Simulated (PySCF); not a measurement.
**doublet C2H7AlO+ at 3 levels**

Wanted: a comparison of 3 runs (U-r2SCAN/cc-pVDZ, UBLYP/cc-pVDZ, UM06-L/cc-pVDZ) of doublet C2H7AlO+. 

The calculation is run with PySCF 2.14.0.

### 1 Starting point

C2H7AlO+: 11 atoms, total charge +1, spin state doublet. SMILES of the parent species: `[CH3][Al]([CH3])[OH]`. Geometry: relaxed at PBE0-D4/def2-TZVP. That shape belongs to the parent species and isn't relaxed for this state.

Bond lengths: C1–Al2 1.945 Å, Al2–C3 1.954 Å, Al2–O4 1.705 Å, C1–H5 1.095 Å, C1–H6 1.095 Å, C1–H7 1.092 Å, C3–H8 1.096 Å, C3–H9 1.094 Å, C3–H10 1.094 Å, O4–H11 0.955 Å. Some angles: C1–Al2–C3 124.1°, C1–Al2–O4 115.8°, C3–Al2–O4 120.1°, Al2–C1–H5 111.5°, Al2–C1–H6 111.0°, Al2–C1–H7 111.9°, Al2–C3–H8 110.5°, Al2–C3–H9 112.7°, Al2–C3–H10 111.9°, Al2–O4–H11 123.0°.

### 2 The energy at U-r2SCAN/cc-pVDZ (run 1)

Input file input.py:

```python
from pyscf import gto, dft

molecule = gto.M(
    atom='''
C     -0.030047     2.860478    -1.994984
Al    -0.433503    -0.457881    -0.466006
C      1.015728    -1.425231     2.788858
O     -2.146540    -2.588736    -2.170161
H      1.961158     3.415113    -2.088147
H     -0.988327     4.315568    -0.877211
H     -0.804078     2.925674    -3.907387
H      2.892037    -2.262191     2.526942
H     -0.130013    -2.825330     3.787956
H      1.260447     0.204090     4.036833
H     -2.472896    -4.269836    -1.597763
''',
    basis='cc-pvdz',
    verbose=3,
    unit='bohr',
    max_memory=1860,
    spin=1,
    charge=1,
)

ks = dft.UKS(molecule)
ks.xc = 'r2scan'
ks.grids.level = 5
ks.conv_tol = 1e-10
ks.kernel()
if not ks.converged:
    ks = ks.newton().run(ks.mo_coeff, ks.mo_occ)

etot = ks.e_tot
print(f'total energy: {etot:.8f} hartree')
```

Run with:

```sh
$ OMP_NUM_THREADS=1 python input.py
```

The program printed:

```text
converged SCF energy = -397.681370398497  <S^2> = 0.75871042  2S+1 = 2.0086915
total energy: -397.68137040 hartree
```

Wall time 2.2 min (1 thread of Arm Neoverse V1, shared host); peak memory 0.54 GiB.

### 3 The energy at UBLYP/cc-pVDZ (run 2)

Input file calc.py:

```python
from pyscf import gto, dft

molecule = gto.M(
    atom=[
    ('C', (-0.015900, 1.513700, -1.055700)),
    ('Al', (-0.229400, -0.242300, -0.246600)),
    ('C', (0.537500, -0.754200, 1.475800)),
    ('O', (-1.135900, -1.369900, -1.148400)),
    ('H', (1.037800, 1.807200, -1.105000)),
    ('H', (-0.523000, 2.283700, -0.464200)),
    ('H', (-0.425500, 1.548200, -2.067700)),
    ('H', (1.530400, -1.197100, 1.337200)),
    ('H', (-0.068800, -1.495100, 2.004500)),
    ('H', (0.667000, 0.108000, 2.136200)),
    ('H', (-1.308600, -2.259500, -0.845500)),
],
    spin=1,
    basis='cc-pvdz',
    verbose=3,
    max_memory=1860,
    charge=1,
)

mf = dft.UKS(molecule)
mf.xc = 'blyp'
mf.conv_tol = 1e-10
mf.grids.level = 5
mf.kernel()
if not mf.converged:
    mf = mf.newton().run(mf.mo_coeff, mf.mo_occ)

etot = mf.e_tot
print('E(%s) = %.9f' % ('BLYP', etot))
```

Run with:

```sh
$ OMP_NUM_THREADS=1 python calc.py
```

The program printed:

```text
WARN: HOMO -0.333033255541823 >= LUMO -0.333033255541821

converged SCF energy = -397.731521465916  <S^2> = 0.75350134  2S+1 = 2.0034983
E(BLYP) = -397.731521466
```

It took 61 s on 1 thread of Arm Neoverse V1, shared host; peak memory 0.51 GiB.

### 4 A single-point energy at UM06-L/cc-pVDZ (run 3)

Input file input.py:

```python
from pyscf import gto, dft

mol = gto.Mole()
mol.atom = [
    ('C', (-0.015900, 1.513700, -1.055700)),
    ('Al', (-0.229400, -0.242300, -0.246600)),
    ('C', (0.537500, -0.754200, 1.475800)),
    ('O', (-1.135900, -1.369900, -1.148400)),
    ('H', (1.037800, 1.807200, -1.105000)),
    ('H', (-0.523000, 2.283700, -0.464200)),
    ('H', (-0.425500, 1.548200, -2.067700)),
    ('H', (1.530400, -1.197100, 1.337200)),
    ('H', (-0.068800, -1.495100, 2.004500)),
    ('H', (0.667000, 0.108000, 2.136200)),
    ('H', (-1.308600, -2.259500, -0.845500)),
]
mol.basis = 'cc-pvdz'
mol.max_memory = 1860
mol.charge = 1
mol.verbose = 3
mol.spin = 1
mol.build()

calc0 = dft.UKS(mol, xc='m06-l')
calc0.grids.level = 5
calc0.conv_tol = 1e-10
calc0.kernel()
if not calc0.converged:
    calc0 = calc0.newton().run(calc0.mo_coeff, calc0.mo_occ)

etot = calc0.e_tot
print(f'total energy: {etot:.8f} hartree')
```

Run with:

```sh
$ OMP_NUM_THREADS=1 python input.py
```

The program printed:

```text
WARN: HOMO -0.346653308738438 >= LUMO -0.346653308738437

converged SCF energy = -397.77311399196  <S^2> = 0.75601985  2S+1 = 2.0060108
total energy: -397.77311399 hartree
```

Wall time 2.4 min (1 thread of Arm Neoverse V1, shared host); peak memory 0.55 GiB.

### 5 The series

```
run             level  energy (Eh)  HOMO energy (eV)  LUMO energy (eV)   ⟨S²⟩  wall time
  1  U-r2SCAN/cc-pVDZ  -397.681370            -13.14            -12.33  0.759    2.2 min
  2     UBLYP/cc-pVDZ  -397.731521            -12.73            -12.20  0.754       61 s
  3    UM06-L/cc-pVDZ  -397.773114            -13.13            -12.44  0.756    2.4 min
```

### 6 What came out

| quantity | value |
| --- | --- |
| run 3: total energy | -397.77311 Eh |
| run 3: HOMO energy (highest over α and β) | -13.13 eV |
| run 3: LUMO energy (lowest over α and β) | -12.44 eV |
| run 3: ⟨S²⟩ | 0.756 |

Totals of different functionals can't be ranked against each other. All runs together took 5.6 min, the longest 2.4 min.
